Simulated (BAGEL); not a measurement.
# One shape, several levels: CH6BClSi (SMILES CB([SiH3])Cl)

Aim: a comparison of 4 runs (B3LYP/6-31G*, B3LYP/cc-pVDZ, PBE0/cc-pVDZ, RI-MP2/cc-pVDZ) of CH6BClSi. 

The results are computed with BAGEL 1.2.2.

### Step 1. The system as given

The species is CH6BClSi (10 atoms), meant as a singlet with charge 0. As SMILES, `CB([SiH3])Cl`. Geometry: relaxed at PBE0-D4/def2-TZVP.

Bond lengths: C1–B2 1.552 Å, B2–Si3 2.026 Å, B2–Cl4 1.759 Å, C1–H5 1.095 Å, C1–H6 1.099 Å, C1–H7 1.091 Å, Si3–H8 1.489 Å, Si3–H9 1.490 Å, Si3–H10 1.490 Å. Some angles: C1–B2–Si3 124.7°, C1–B2–Cl4 119.5°, Si3–B2–Cl4 115.8°, B2–C1–H5 111.1°, B2–C1–H6 107.6°, B2–C1–H7 114.7°, B2–Si3–H8 110.6°, B2–Si3–H9 112.4°, B2–Si3–H10 108.9°, H5–C1–H6 104.8°.

### Step 2. A single-point energy at B3LYP/6-31G(d) (density fitting with qzvpp-jkfit, spherical functions) (run 1)

Input file input.json:

```json
{ "bagel": [

{
  "title": "molecule",
  "basis": "6-31gs.json",
  "df_basis": "qzvpp-jkfit",
  "angstrom": "true",
  "geometry": [
    { "atom": "C", "xyz": [      -0.588400,       1.315500,      -0.663400 ] },
    { "atom": "B", "xyz": [      -0.310400,      -0.206800,      -0.540800 ] },
    { "atom": "Si", "xyz": [       0.767900,      -1.065900,       0.944300 ] },
    { "atom": "Cl", "xyz": [      -0.967600,      -1.307100,      -1.745200 ] },
    { "atom": "H", "xyz": [       0.323400,       1.898300,      -0.494700 ] },
    { "atom": "H", "xyz": [      -1.258500,       1.599000,       0.160600 ] },
    { "atom": "H", "xyz": [      -1.052300,       1.620900,      -1.602400 ] },
    { "atom": "H", "xyz": [       0.003000,      -2.179400,       1.569400 ] },
    { "atom": "H", "xyz": [       1.146300,      -0.093200,       2.007300 ] },
    { "atom": "H", "xyz": [       2.019900,      -1.632500,       0.367700 ] }
  ]
},

{ "title": "ks", "xc_func": "b3lyp" },

{ "title": "print", "file": "orbitals.molden", "orbitals": "true" }

]}
```

The basis set 6-31G* is read from a file made from the Basis Set Exchange's data (not shown).

Command:

```bash
BAGEL_NUM_THREADS=1 BAGEL input.json > input.out
```

The log of the run:

```text
* using 1 threads per process

  ===============================================================
  ===============================================================

  *** Geometry ***

  { "atom" : "C", "xyz" : [     -1.111915,      2.485935,     -1.253644 ] },
  { "atom" : "B", "xyz" : [     -0.586571,     -0.390795,     -1.021964 ] },
  { "atom" : "Si", "xyz" : [      1.451121,     -2.014259,      1.784468 ] },
  { "atom" : "Cl", "xyz" : [     -1.828499,     -2.470061,     -3.297950 ] },
  { "atom" : "H", "xyz" : [      0.611137,      3.587267,     -0.934848 ] },
  { "atom" : "H", "xyz" : [     -2.378220,      3.021672,      0.303490 ] },
  { "atom" : "H", "xyz" : [     -1.988559,      3.063057,     -3.028097 ] },
  { "atom" : "H", "xyz" : [      0.005669,     -4.118469,      2.965736 ] },
  { "atom" : "H", "xyz" : [      2.166193,     -0.176122,      3.793247 ] },
  { "atom" : "H", "xyz" : [      3.817058,     -3.084978,      0.694852 ] },

  Number of auxiliary basis functions:      514

  Since a DF basis is specified, we compute 2- and 3-index integrals:
    o Being stored without compression. Storage requirement is 0.024 GB

  Number of basis functions:       76
  Number of electrons      :       48

    * METHOD: MOLECULE                             0.28

  *** Kohn-Sham DFT ***

    * Removing 18560 points whose weight is below 1.00e-10
    * Grid points: 130500

  === Nuclear Repulsion ===
   182.5203916414

       - DIIS with orbital gradients will be used.

  === KS iteration (b3lyp / 6-31gs.json) ===
      0       -752.28449793          0.10402568           0.39
      1       -665.84070235          0.16931865           0.37
      2       -720.74332244          0.09741861           0.37
      3       -786.34578421          0.10668865           0.37
      4       -797.63907977          0.10647009           0.37
      5       -797.67713735          0.09511718           0.37
      6       -801.09072896          0.11087000           0.37
      7       -799.58133207          0.10597196           0.37
      8       -744.48374926          0.10715475           0.37
      9       -804.00889258          0.10512468           0.37
     10       -805.07425946          0.09971096           0.37
     11       -796.55098137          0.09389323           0.37
     12       -803.88085095          0.10887561           0.37
     13       -803.85481384          0.10956973           0.37
     14       -744.94104533          0.11864570           0.37
     15       -810.36103112          0.07893660           0.37
     16       -814.22375644          0.05472008           0.37
     17       -804.48542576          0.08474988           0.37
     18       -812.89375366          0.06689911           0.37
     19       -815.02590077          0.04412972           0.37
     20       -815.96013387          0.02026753           0.37
     21       -816.24829462          0.00833653           0.37
     22       -816.28362953          0.00207417           0.37
     23       -816.28570538          0.00070555           0.37
     24       -816.28598891          0.00012854           0.37
     25       -816.28599896          0.00004942           0.37
     26       -816.28600001          0.00001268           0.37
     27       -816.28600013          0.00000203           0.37
     28       -816.28600013          0.00000151           0.37
     29       -816.28600013          0.00000026           0.37
     30       -816.28600013          0.00000011           0.37
     31       -816.28600013          0.00000004           0.37
     32       -816.28600013          0.00000002           0.37
     33       -816.28600013          0.00000000           0.37
    * SCF iteration converged.

    * Permanent dipole moment:
           (    0.035201,    -0.573400,    -0.110205) a.u.

    * METHOD: KS                                  13.31

    * METHOD: PRINT                                0.02

  ===============================================================
```

It took 14 s on 1 thread of Arm Neoverse V1, shared host; peak memory 0.49 GiB.

### Step 3. The energy at B3LYP/cc-pVDZ (density fitting with qzvpp-jkfit) (run 2)

Input file dft.json:

```json
{ "bagel": [

{
  "title": "molecule",
  "basis": "cc-pvdz.json",
  "df_basis": "qzvpp-jkfit",
  "angstrom": true,
  "geometry": [
    { "atom": "C", "xyz": [      -0.588400,       1.315500,      -0.663400 ] },
    { "atom": "B", "xyz": [      -0.310400,      -0.206800,      -0.540800 ] },
    { "atom": "Si", "xyz": [       0.767900,      -1.065900,       0.944300 ] },
    { "atom": "Cl", "xyz": [      -0.967600,      -1.307100,      -1.745200 ] },
    { "atom": "H", "xyz": [       0.323400,       1.898300,      -0.494700 ] },
    { "atom": "H", "xyz": [      -1.258500,       1.599000,       0.160600 ] },
    { "atom": "H", "xyz": [      -1.052300,       1.620900,      -1.602400 ] },
    { "atom": "H", "xyz": [       0.003000,      -2.179400,       1.569400 ] },
    { "atom": "H", "xyz": [       1.146300,      -0.093200,       2.007300 ] },
    { "atom": "H", "xyz": [       2.019900,      -1.632500,       0.367700 ] }
  ]
},

{
  "title": "ks",
  "xc_func": "b3lyp"
},

{
  "title": "print",
  "file": "orbitals.molden",
  "orbitals": true
}

]}
```

The basis set cc-pVDZ is read from a file made from the Basis Set Exchange's data (not shown).

Command:

```bash
BAGEL_NUM_THREADS=1 BAGEL dft.json > dft.out
```

The log of the run:

```text
* using 1 threads per process

  ===============================================================
  ===============================================================

  *** Geometry ***

  { "atom" : "C", "xyz" : [     -1.111915,      2.485935,     -1.253644 ] },
  { "atom" : "B", "xyz" : [     -0.586571,     -0.390795,     -1.021964 ] },
  { "atom" : "Si", "xyz" : [      1.451121,     -2.014259,      1.784468 ] },
  { "atom" : "Cl", "xyz" : [     -1.828499,     -2.470061,     -3.297950 ] },
  { "atom" : "H", "xyz" : [      0.611137,      3.587267,     -0.934848 ] },
  { "atom" : "H", "xyz" : [     -2.378220,      3.021672,      0.303490 ] },
  { "atom" : "H", "xyz" : [     -1.988559,      3.063057,     -3.028097 ] },
  { "atom" : "H", "xyz" : [      0.005669,     -4.118469,      2.965736 ] },
  { "atom" : "H", "xyz" : [      2.166193,     -0.176122,      3.793247 ] },
  { "atom" : "H", "xyz" : [      3.817058,     -3.084978,      0.694852 ] },

  Number of auxiliary basis functions:      514

  Since a DF basis is specified, we compute 2- and 3-index integrals:
    o Being stored without compression. Storage requirement is 0.036 GB

  Number of basis functions:       94
  Number of electrons      :       48

    * METHOD: MOLECULE                             0.29

  *** Kohn-Sham DFT ***

    * Removing 18560 points whose weight is below 1.00e-10
    * Grid points: 130500

  === Nuclear Repulsion ===
   182.5203916414

       - DIIS with orbital gradients will be used.

  === KS iteration (b3lyp / cc-pvdz.json) ===
      0       -757.35026303          0.08529528           0.49
      1       -657.90661913          0.17021911           0.45
      2       -742.95558498          0.06092321           0.46
      3       -788.83558089          0.09864199           0.46
      4       -792.27531848          0.09453178           0.46
      5       -792.66069147          0.09548442           0.45
      6       -792.64407272          0.09549492           0.46
      7       -793.02567555          0.09427811           0.46
      8       -746.85757936          0.07755803           0.46
      9       -797.08963390          0.07929482           0.45
     10       -794.25312569          0.09994584           0.45
     11       -797.64527386          0.09436766           0.45
     12       -797.23379783          0.09220041           0.45
     13       -798.07475676          0.09083893           0.46
     14       -747.00987931          0.08219462           0.45
     15       -794.47891272          0.08263513           0.45
[... 66 lines of this table left out ...]
     82       -816.32957467          0.00001942           0.44
     83       -816.32957502          0.00000330           0.44
     84       -816.32957502          0.00000159           0.44
     85       -816.32957503          0.00000047           0.44
     86       -816.32957503          0.00000009           0.44
     87       -816.32957503          0.00000004           0.44
     88       -816.32957503          0.00000002           0.44
     89       -816.32957503          0.00000001           0.44
    * SCF iteration converged.

    * Permanent dipole moment:
           (    0.053934,    -0.517712,    -0.066922) a.u.

    * METHOD: KS                                  41.50

    * METHOD: PRINT                                0.02

  ===============================================================
```

Wall time 42 s (1 thread of Arm Neoverse V1, shared host); peak memory 0.57 GiB.

Run 3 isn't shown in full; the table further down has it.

### Step 4. A single-point energy at RI-MP2/cc-pVDZ (density fitting with qzvpp-jkfit) (run 4)

Input file job.json:

```json
{ "bagel": [

{
  "title": "molecule",
  "basis": "cc-pvdz.json",
  "df_basis": "qzvpp-jkfit",
  "angstrom": true,
  "geometry": [
    { "atom": "C", "xyz": [   -0.588400,    1.315500,   -0.663400 ] },
    { "atom": "B", "xyz": [   -0.310400,   -0.206800,   -0.540800 ] },
    { "atom": "Si", "xyz": [    0.767900,   -1.065900,    0.944300 ] },
    { "atom": "Cl", "xyz": [   -0.967600,   -1.307100,   -1.745200 ] },
    { "atom": "H", "xyz": [    0.323400,    1.898300,   -0.494700 ] },
    { "atom": "H", "xyz": [   -1.258500,    1.599000,    0.160600 ] },
    { "atom": "H", "xyz": [   -1.052300,    1.620900,   -1.602400 ] },
    { "atom": "H", "xyz": [    0.003000,   -2.179400,    1.569400 ] },
    { "atom": "H", "xyz": [    1.146300,   -0.093200,    2.007300 ] },
    { "atom": "H", "xyz": [    2.019900,   -1.632500,    0.367700 ] }
  ]
},
{ "title": "hf" },
{ "title": "mp2", "ncore": 12 }

]}
```

The basis set cc-pVDZ is read from a file made from the Basis Set Exchange's data (not shown).

Command:

```bash
BAGEL_NUM_THREADS=1 BAGEL job.json > job.out
```

The log of the run:

```text
* using 1 threads per process

  ===============================================================
  ===============================================================

  *** Geometry ***

  { "atom" : "C", "xyz" : [     -1.111915,      2.485935,     -1.253644 ] },
  { "atom" : "B", "xyz" : [     -0.586571,     -0.390795,     -1.021964 ] },
  { "atom" : "Si", "xyz" : [      1.451121,     -2.014259,      1.784468 ] },
  { "atom" : "Cl", "xyz" : [     -1.828499,     -2.470061,     -3.297950 ] },
  { "atom" : "H", "xyz" : [      0.611137,      3.587267,     -0.934848 ] },
  { "atom" : "H", "xyz" : [     -2.378220,      3.021672,      0.303490 ] },
  { "atom" : "H", "xyz" : [     -1.988559,      3.063057,     -3.028097 ] },
  { "atom" : "H", "xyz" : [      0.005669,     -4.118469,      2.965736 ] },
  { "atom" : "H", "xyz" : [      2.166193,     -0.176122,      3.793247 ] },
  { "atom" : "H", "xyz" : [      3.817058,     -3.084978,      0.694852 ] },

  Number of auxiliary basis functions:      514

  Since a DF basis is specified, we compute 2- and 3-index integrals:
    o Being stored without compression. Storage requirement is 0.036 GB

  Number of basis functions:       94
  Number of electrons      :       48

    * METHOD: MOLECULE                             0.29

  *** RHF ***

  === Nuclear Repulsion ===
   182.5203916414

      * DIIS with orbital gradients will be used.

  === RHF iteration (cc-pvdz.json) ===
      0       -814.39004000          0.01099776           0.08
      1       -814.50297314          0.00419766           0.08
      2       -814.51626529          0.00133409           0.08
      3       -814.51797308          0.00016032           0.08
      4       -814.51801000          0.00005934           0.08
      5       -814.51801431          0.00001564           0.08
      6       -814.51801462          0.00000421           0.08
      7       -814.51801463          0.00000100           0.08
      8       -814.51801464          0.00000037           0.08
      9       -814.51801464          0.00000015           0.08
     10       -814.51801464          0.00000005           0.08
     11       -814.51801464          0.00000002           0.08
     12       -814.51801464          0.00000001           0.08
    * SCF iteration converged.

    * Permanent dipole moment:
           (   -0.006893,    -0.577330,    -0.170059) a.u.

    * METHOD: HF                                   1.22

  *** RHF ***

  === Nuclear Repulsion ===
   182.5203916414

      * DIIS with orbital gradients will be used.

  === RHF iteration (cc-pvdz.json) ===
      0       -814.51801464          0.00000000           0.08
    * SCF iteration converged.

    * Permanent dipole moment:
           (   -0.006893,    -0.577331,    -0.170059) a.u.

  === DF-MP2 calculation ===

    * freezing 12 orbitals
    * 3-index integral transformation done
    * assembly done

      MP2 correlation energy:   -0.4644676857      0.04

      MP2 total energy:       -814.9824823230

    * METHOD: MP2                                  0.22

  ===============================================================
```

Wall time 1.9 s (1 thread of Arm Neoverse V1, shared host); peak memory 0.14 GiB.

### Step 5. The series

| run | level | frozen core orbitals | energy (Eh) | dipole moment (D) | HOMO energy (eV) | LUMO energy (eV) | wall time |
| --- | --- | --- | --- | --- | --- | --- | --- |
| 1 | B3LYP/6-31G* (density fitting with qzvpp-jkfit, spherical functions) | – | -816.286000 | 1.49 | -7.50 | -1.72 | 14 s |
| 2 | B3LYP/cc-pVDZ (density fitting with qzvpp-jkfit) | – | -816.329575 | 1.33 | -7.51 | -1.76 | 42 s |
| 3 | PBE0/cc-pVDZ (density fitting with qzvpp-jkfit) | – | -815.928919 | 1.39 | -7.75 | -1.64 | 25 s |
| 4 | RI-MP2/cc-pVDZ (density fitting with qzvpp-jkfit) | 12 | -814.982482 | – | – | – | 1.9 s |

### Step 6. What came out

| quantity | value |
| --- | --- |
| run 4: total energy | -814.98248 Eh |
| run 4: correlation energy (12 core orbitals frozen) | -464.5 mEh |

In words: Over runs 1, 2, 3 the dipole moment (its size) runs from 1.33 D (B3LYP/cc-pVDZ) to 1.49 D (B3LYP/6-31G*). Over runs 1, 2, 3 the HOMO–LUMO gap runs from 5.75 eV (B3LYP/cc-pVDZ) to 6.12 eV (PBE0/cc-pVDZ). Totals of different functionals can't be ranked against each other. All runs together took 83 s, the longest 42 s.
